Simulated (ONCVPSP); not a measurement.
# An ONCV potential for Cu, from input to tests

Task: generate the file, and judge it by its errors in other configurations, its logarithmic derivatives, its ghosts and its cutoff.

The numbers are computed with ONCVPSP 4.0.1.1 (patched build) (PBEsol, scalar-relativistic, spin-unpolarised reference atom).

### Step 1. Settings

The settings as typed:

* element: copper (Cu, Z = 29)
* type: optimised norm-conserving Vanderbilt (ONCV)
* frozen core: [Ar]
* valence charge: 11
* reference configuration: 3d10 4s1
* partial waves: 4s: rc 2.20 bohr, ncon 4, nbas 8, qcut 3.1 1/bohr, 2 projectors, debl 2.1 Ha; p scattering state at 0.24 Ha: rc 1.95 bohr, ncon 4, nbas 8, qcut 3.6 1/bohr, 3 projectors, debl 3 Ha; 3d: rc 1.00 bohr, ncon 4, nbas 9, qcut 16.8 1/bohr, 2 projectors, debl 3.3 Ha
* local potential: polynomial inside 0.80 bohr (lpopt 5, dvloc0 6 Ha)
* core correction: Teter function, fcfact 3, rcfact 1.25

The outer shells as boxes (Hund's rule for the drawing; the calculation is spin-unpolarised):

```
[Ar] core
3d [↑↓][↑↓][↑↓][↑↓][↑↓]
4s [↑ ]
```

### Step 2. The generation run

Input file Cu.dat:

```
# ATOM AND REFERENCE CONFIGURATION
# atsym  z   nc   nv     iexc    psfile
  Cu 29.00    5    2  -116133      upf
#
#   n    l    f
    1    0    2.00
    2    0    2.00
    2    1    6.00
    3    0    2.00
    3    1    6.00
    3    2   10.00
    4    0    1.00
#
# PSEUDOPOTENTIAL AND OPTIMIZATION
# lmax
    2
#
#   l,   rc,      ep,       ncon, nbas, qcut
    0    2.20    0.00    4    8    3.10
    1    1.95    0.24    4    8    3.60
    2    1.00    0.00    4    9   16.80
#
# LOCAL POTENTIAL
# lloc, lpopt,  rc(5),   dvloc0
    4    5    0.80    6.00
#
# VANDERBILT-KLEINMAN-BYLANDER PROJECTORs
# l, nproj, debl
    0    2    2.10
    1    3    3.00
    2    2    3.30
#
# MODEL CORE CHARGE
# icmod, fcfact, rcfact
    3    3.00    1.25
#
# LOG DERIVATIVE ANALYSIS
# epsh1, epsh2, depsh
   -2.00    5.00    0.02
#
# OUTPUT GRID
# rlmax, drl
    6.00    0.01
#
# TEST CONFIGURATIONS
# ncnf
    4
# nvcnf
#   n    l    f
    2
    3    2   10.00
    4    0    0.00
#
    2
    3    2    9.00
    4    0    0.00
#
    2
    3    2    8.00
    4    0    0.00
#
    3
    3    2   10.00
    4    0    0.00
    4    1    1.00
#
```

Started as:

```console
oncvpsp.x < Cu.dat > Cu.out
```

What the program wrote to Cu.out (without the consistency checks and plot data):

```text
ONCVPSP  (Optimized Norm-Conservinng Vanderbilt PSeudopotential)
scalar-relativistic version 4.0.1.1, modified

#   n    l    f        energy (Ha)
    1    0    2.00    -3.2497347E+02
    2    0    2.00    -3.9007500E+01
    2    1    6.00    -3.3677990E+01
    3    0    2.00    -4.2042910E+00
    3    1    6.00    -2.6459231E+00
    3    2   10.00    -1.8594224E-01
    4    0    1.00    -1.6936025E-01

Reference configufation results
  iterations    41
  all-electron total energy (Ha)   -1.65349048D+03

Begin loop to  construct optimized pseudo wave functions
and semi-local pseudopoentials for all angular momenta

   Wellstate for l =  0  n =  6
     eigenvalue =   1.9306
     asymptotic potential =   2.4306
     half-point radius =  4.2821

Calculating optimized projector #   1

 for l=   0

    Fraction of norm inside rc  0.312131
    Optimizing pswf for qcut=   3.09 a_B^-1,  ecut=   4.78 Ha
    Residual kinetic energy error=  8.14D-04 Ha

    Energy error per electron        Cutoff
         Ha          eV             Ha
         0.01000     0.27211        2.58
         0.00100     0.02721        4.71
         0.00010     0.00272       24.80
         0.00001     0.00027       35.29

Calculating optimized projector #   2

 for l=   0

    Fraction of norm inside rc  0.133531
    Optimizing pswf for qcut=   3.09 a_B^-1,  ecut=   4.78 Ha
    Residual kinetic energy error=  2.16D-02 Ha

    Energy error per electron        Cutoff
         Ha          eV             Ha
         0.01000     0.27211        5.35
         0.00100     0.02721       12.11
         0.00010     0.00272       37.02
         0.00001     0.00027       45.19

   Wellstate for l =  1  n =  4
     eigenvalue =   0.2400
     asymptotic potential =   0.7400
     half-point radius =  3.1983

   Wellstate for l =  1  n =  6
     eigenvalue =   3.2400
     asymptotic potential =   3.7400
     half-point radius =  3.5399

   Wellstate for l =  1  n =  7
     eigenvalue =   6.2400
     asymptotic potential =   6.7400
     half-point radius =  3.3396

Calculating optimized projector #   1

 for l=   1

    Fraction of norm inside rc  0.253237
    Optimizing pswf for qcut=   3.59 a_B^-1,  ecut=   6.45 Ha
    Residual kinetic energy error=  1.08D-04 Ha

    Energy error per electron        Cutoff
         Ha          eV             Ha
         0.01000     0.27211        1.91
         0.00100     0.02721        4.88
         0.00010     0.00272        6.79
         0.00001     0.00027       32.62

Calculating optimized projector #   2

 for l=   1

    Fraction of norm inside rc  0.140651
    Optimizing pswf for qcut=   3.59 a_B^-1,  ecut=   6.45 Ha
    Residual kinetic energy error=  3.83D-02 Ha

    Energy error per electron        Cutoff
         Ha          eV             Ha
         0.01000     0.27211        9.39
         0.00100     0.02721       50.17
         0.00010     0.00272       71.32
         0.00001     0.00027       92.86

Calculating optimized projector #   3

 for l=   1

    Fraction of norm inside rc  0.124808
    Optimizing pswf for qcut=   3.59 a_B^-1,  ecut=   6.45 Ha
    Residual kinetic energy error=  2.21D-01 Ha

    Energy error per electron        Cutoff
         Ha          eV             Ha
         0.01000     0.27211       53.54
         0.00100     0.02721       88.04
         0.00010     0.00272       99.05
         0.00001     0.00027      139.33

   Wellstate for l =  2  n =  5
     eigenvalue =   3.1141
     asymptotic potential =   3.6141
     half-point radius =  2.7926

Calculating optimized projector #   1

 for l=   2

    Fraction of norm inside rc  0.596907
    Optimizing pswf for qcut=  16.79 a_B^-1,  ecut= 140.95 Ha
    Residual kinetic energy error=  1.76D-05 Ha

    Energy error per electron        Cutoff
         Ha          eV             Ha
         0.01000     0.27211       85.00
         0.00100     0.02721      102.15
         0.00010     0.00272      116.95
         0.00001     0.00027      459.83

Calculating optimized projector #   2

 for l=   2

    Fraction of norm inside rc  0.060166
    Optimizing pswf for qcut=  16.79 a_B^-1,  ecut= 140.95 Ha
    Residual kinetic energy error=  5.65D-07 Ha

    Energy error per electron        Cutoff
         Ha          eV             Ha
         0.01000     0.27211       79.10
         0.00100     0.02721       99.58
         0.00010     0.00272      115.58
         0.00001     0.00027      128.11

Construct Vanderbilt / Kleinmman-Bylander projectors

B matrix Hermiticity error, ll=   0
   1   2   -8.1568E-05

  Orthonormal projector coefficients  8.8017E+00  8.8208E-01

B matrix Hermiticity error, ll=   1
   1   2   -1.5852E-04
   1   3    2.0666E-04
   2   3    1.8444E-04

  Orthonormal projector coefficients  5.8755E+01  6.3016E+00  8.0973E-01

B matrix Hermiticity error, ll=   2
   1   2   -3.8908E-04

  Orthonormal projector coefficients -1.9410E+01 -5.2251E+00

Model core correction analysis
  based on d2Exc/dn_idn_j

d2excae - all-electron derivatives

   -2.463616D-02   -7.531538D-03
   -7.528075D-03   -3.748604D-02

d2excps - pseudofunction derivatives with no core correction

   -4.046005D-02   -8.048359D-03
   -8.044587D-03   -3.778095D-02

rms 2nd derivative error    7.921746E-03

rmatch, rhocmatch    0.9114    8.8183

Teter function model core charge with specified parameters

d2excps - pseudofunction derivatives with core correction

   -3.376507D-02   -7.917298D-03
   -7.913533D-03   -3.777300D-02

rms 2nd derivative error    4.574845E-03

Pseudoatom total energy  -49.992564

Diagnostic tests using Vanderbilt-Kleinman-Bylander pseudopotentials
  1 or more projectors used as specified by nproj input data

   l    rcore       rmatch      e in        delta e   norm test  slope test

   0   2.2090325   2.2761035  -0.1693602  -0.0000005   1.0000203   1.0002810
   0   2.2090325   2.2761035   1.9306397   0.0000071   1.0001551   1.0001551

   1   1.9599387   2.0194467   0.2400000   0.0000035   1.0000877   1.0000877
   1   1.9599387   2.0194467   3.2400000   0.0000042   1.0002320   1.0002320
   1   1.9599387   2.0194467   6.2400000   0.0001691   1.0003520   1.0003520

   2   1.0029254   1.0333764  -0.1859422  -0.0000025   1.0001323   1.0001332
   2   1.0029254   1.0333764   3.1140578   0.0000206   1.0004140   1.0004140

 Testing for bound ghosts
   n   l    E NL Schr. Eq   E Basis Diag.   E Cutoff

       0                       -1.671348     53.39  WARNING - GHOST(-)
   1   0       -0.169361       -0.162246     53.39

   2   1       -0.023399        0.045427    102.21

   3   2       -0.185945       -0.161026    440.28

 Testing for highly-localized positive-energy ghosts
       l    <radius>/rc     E Basis Diag.   E Cutoff

       1        0.376507        7.267801    102.21  WARNING - GHOST(+)

       1        0.751517       37.714482    102.21  WARNING - GHOST(+)

       1        0.359870       61.794545    102.21  WARNING - GHOST(+)

       1        0.753724      110.933127    102.21  WARNING - GHOST(+)

Test configuration 0

   n   l     f        eae           eps        diff
   1   0  2.0000 -324.97347039
   2   0  2.0000  -39.00749990
   2   1  6.0000  -33.67798976
   3   0  2.0000   -4.20429104
   3   1  6.0000   -2.64592314
   3   2 10.0000   -0.18594224   -0.18594474   -2.50D-06
   4   0  1.0000   -0.16936025   -0.16936072   -4.69D-07

    Total energies and differences
      AE_ref= -1.65349048D+03  AE_tst= -1.65349048D+03  dif=  0.00D+00
      PS_ref= -4.99925640D+01  PS_tst= -4.99925640D+01  dif= -4.48D-13
      PSP excitation error=  4.48D-13

Test configuration 1

   n   l     f        eae           eps        diff
   1   0  2.0000 -325.28907822
   2   0  2.0000  -39.31314948
   2   1  6.0000  -33.98450218
   3   0  2.0000   -4.51954537
   3   1  6.0000   -2.96243084
   3   2 10.0000   -0.50135177   -0.49993039    1.42D-03

    Total energies and differences
      AE_ref= -1.65349048D+03  AE_tst= -1.65319260D+03  dif=  2.98D-01
      PS_ref= -4.99925640D+01  PS_tst= -4.96944005D+01  dif=  2.98D-01
      PSP excitation error= -2.86D-04

Test configuration 2

   n   l     f        eae           eps        diff
   1   0  2.0000 -325.91458699
   2   0  2.0000  -39.95090070
   2   1  6.0000  -34.62084051
   3   0  2.0000   -5.14282741
   3   1  6.0000   -3.58067272
   3   2  9.0000   -1.08797326   -1.08937803   -1.40D-03

    Total energies and differences
      AE_ref= -1.65349048D+03  AE_tst= -1.65240935D+03  dif=  1.08D+00
      PS_ref= -4.99925640D+01  PS_tst= -4.89117951D+01  dif=  1.08D+00
      PSP excitation error=  3.65D-04

Test configuration 3

psatom: WARNING lschvkbb convergence error n,l,iter=   3   2   3
ea(ii),et,emin,emax -1.859447E-01 -2.045392E-01 -2.045392E-01 -2.045392E-01
run_config: WARNING for fully non-local PS atom, stg. 1
 WARNING no output for configuration 4

Test configuration 4

   n   l     f        eae           eps        diff
   1   0  2.0000 -325.05156589
   2   0  2.0000  -39.07983274
   2   1  6.0000  -33.75075676
   3   0  2.0000   -4.28271452
   3   1  6.0000   -2.72499099
   3   2 10.0000   -0.26382359   -0.26326133    5.62D-04
   4   1  1.0000   -0.06264015   -0.06272164   -8.15D-05

    Total energies and differences
      AE_ref= -1.65349048D+03  AE_tst= -1.65333717D+03  dif=  1.53D-01
      PS_ref= -4.99925640D+01  PS_tst= -4.98392122D+01  dif=  1.53D-01
      PSP excitation error= -4.35D-05
```

Wall time 3.9 s (1 thread of AMD EPYC 9R45, shared host).

All-electron and pseudo partial waves u(r) = r·R(r), from the program's wave files:

```
r (bohr)    4s AE   4s PS   3d AE   3d PS
   0.110   0.1090  0.0149  0.1268  0.0403
   0.220   0.1035  0.0306  0.4452  0.2593
   0.330  -0.0866  0.0480  0.7271  0.6166
   0.440  -0.2218  0.0687  0.8967  0.9164
   0.550  -0.2533  0.0942  0.9648  1.0351
   0.660  -0.2066  0.1254  0.9646  1.0109
   0.770  -0.1163  0.1619  0.9257  0.9392
   0.880  -0.0086  0.2027  0.8682  0.8692
   0.990   0.1006  0.2463  0.8037  0.8036
   1.100   0.2027  0.2918  0.7386  0.7385
   1.210   0.2934  0.3384  0.6763  0.6762
   1.320   0.3715  0.3862  0.6182  0.6181
   1.430   0.4369  0.4343  0.5648  0.5647
   1.540   0.4903  0.4810  0.5161  0.5161
   1.650   0.5329  0.5238  0.4720  0.4720
   1.760   0.5657  0.5600  0.4321  0.4321
   1.870   0.5901  0.5876  0.3961  0.3960
   1.980   0.6071  0.6065  0.3634  0.3634
   2.090   0.6177  0.6177  0.3339  0.3338
   2.200   0.6229  0.6229  0.3071  0.3070
   2.310   0.6235  0.6234  0.2827  0.2827
   2.420   0.6201  0.6200  0.2605  0.2605
   2.530   0.6134  0.6133  0.2403  0.2402
   2.640   0.6039  0.6039  0.2218  0.2217
   2.750   0.5922  0.5922  0.2049  0.2048
   2.860   0.5786  0.5786  0.1893  0.1893
```

Densities times 4π (e/bohr³); a dash where the program caps the true core:

```
r (bohr)  pseudo valence  true core  model core
   0.110           1.361          –       25.69
   0.330           34.93      125.9       20.25
   0.550           35.46      42.23       12.44
   0.770           14.92         18         5.8
   0.990           6.652      5.787        1.95
   1.210           3.202      1.706      0.4251
   1.430           1.652     0.4938     0.04571
   1.650          0.9191     0.1437   0.0005034
   1.870          0.5473     0.0424   0.0005457
   2.090          0.3425    0.01272   0.0001704
   2.310          0.2226   0.003874     2.2e-06
   2.530          0.1489   0.001197   2.416e-05
   2.750          0.1019  0.0003746   2.684e-06
```

### Step 3. Transferability, from the output's test configurations

1 test gave no usable energy difference (3d8 4s0).

Energies count from the reference configuration 3d10 4s1; the error is all-electron less pseudo.

| valence configuration | charge | ΔE all-electron (eV) | error AE − PS (meV) |
| --- | --- | --- | --- |
| 3d10 4s0 | +1 | 8.106 | -7.8 |
| 3d9 4s0 | +2 | 29.419 | +9.9 |
| 3d10 4s0 4p1 | 0 | 4.172 | -1.2 |

### Step 4. Does it scatter like the atom?

Taken from the files of the generation run. The phase is arctan(r·R′/R) of the radial function R, unwrapped, with energies in Ha. A pole is an energy at which the radial function vanishes at the test radius. The pseudo phase is shifted by a multiple of π to meet the all-electron one at the reference energy. Levels narrower than the energy grid can be missing from the poles. The last column is the largest difference on the grid between −0.5 and +0.5 Ha.

| channel | radius (bohr) | reference (Ha) | poles AE | poles PS | window around the reference with phases within 0.05 rad (Ha) | largest difference near zero (rad) |
| --- | --- | --- | --- | --- | --- | --- |
| s | 2.24 | -0.17 | 1.23 | -1.66, 1.23 | -1.6 to 3.3 | 0.000 |
| p | 1.98 | 0.24 | 2.75 | 2.74 | the whole range | 0.004 |
| d | 1.01 | -0.19 | 1.93 | 1.93 | the whole range | 0.000 |

Phases (rad) along the scan:

```
E (Ha)    p AE    p PS    d AE    d PS
 -1.98   1.259   1.232   0.344   0.344
 -1.62   1.201   1.185   0.068   0.069
 -1.26   1.128   1.116  -0.261  -0.261
 -0.90   1.017   1.009  -0.587  -0.587
 -0.54   0.828   0.822  -0.857  -0.857
 -0.18   0.458   0.455  -1.058  -1.058
  0.18  -0.198  -0.198  -1.206  -1.206
  0.54  -0.804  -0.804  -1.316  -1.316
  0.90  -1.127  -1.128  -1.402  -1.402
  1.26  -1.296  -1.298  -1.470  -1.470
  1.62  -1.399  -1.400  -1.528  -1.528
  1.98  -1.469  -1.469  -1.577  -1.577
  2.34  -1.522  -1.522  -1.622  -1.622
  2.70  -1.566  -1.566  -1.664  -1.664
  3.06  -1.606  -1.606  -1.704  -1.704
  3.42  -1.646  -1.646  -1.743  -1.743
  3.78  -1.689  -1.690  -1.784  -1.784
  4.14  -1.743  -1.744  -1.827  -1.827
  4.50  -1.818  -1.820  -1.873  -1.873
  4.86  -1.941  -1.945  -1.925  -1.925
```

### Step 5. Plane-wave cutoff and ghosts

From the same output: the cutoffs (Ha) at which the residual kinetic energy of the hardest occupied pseudo-wave falls to 1 and 0.1 mHa per electron are 102 Ha and 117 Ha.

The program's own ghost test: GHOST(-) flagged for s at -45.5 eV; GHOST(+) flagged for p at 197.8 eV, p at 1026.3 eV, p at 1681.5 eV, p at 3018.6 eV.

Cutoff (Ha) at which the first wave of each channel reaches a given error (Ha per electron):

```
  error     s     p      d
1.0e-02   2.6   1.9   85.0
3.2e-03   3.6   3.8   94.0
1.0e-03   4.7   4.9  102.1
3.2e-04   8.8   5.7  109.7
1.0e-04  24.8   6.8  116.9
3.2e-05  32.2  11.8  125.5
1.0e-05  35.3  32.6  459.8
```

### Step 6. Summary of results

```
                                                quantity                                                                              value
  cutoffs for 1 and 0.1 mHa per electron, occupied waves                                                                  102 Ha and 117 Ha
                                            bound ghosts                                                                     s at -45.48 eV
                                          GHOST(+) flags  p at 198 eV, p at 1026 eV, p at 1682 eV (1 near or above the test basis's cutoff)
                            largest test error (AE − PS)                                            +9.9 meV, for 3d9 4s0 (1 test unsolved)
largest phase difference near zero energy, channels read                                                                          0.004 rad
 rms error of d²Exc/dn², without and with the model core                                                                  7.92 and 4.57 mHa
```

**Reading.** A bound ghost (s) makes it unfit for use: electrons can fall into a state that the atom doesn't have. The worst unpolarised test, 3d9 4s0, is off by 9.9 meV on 29.4 eV; by total energies transferability rates as good where solved. Atomic tests can pass in spite of a ghost, since they solve only for the levels asked. Of the tests 1 gave no usable energy difference, which is a warning in itself. By its cutoff, 102 Ha for the looser tolerance, it is very hard. At the looser tolerance the 3d wave is the slowest; 4s needs 5 Ha. Near zero energy the phases of the channels with partial waves agree within 0.004 rad. The pseudo curves have a pole with no partner nearby in the atom's: s at -1.66 Ha. The program also flags highly localised states, GHOST(+) (p).
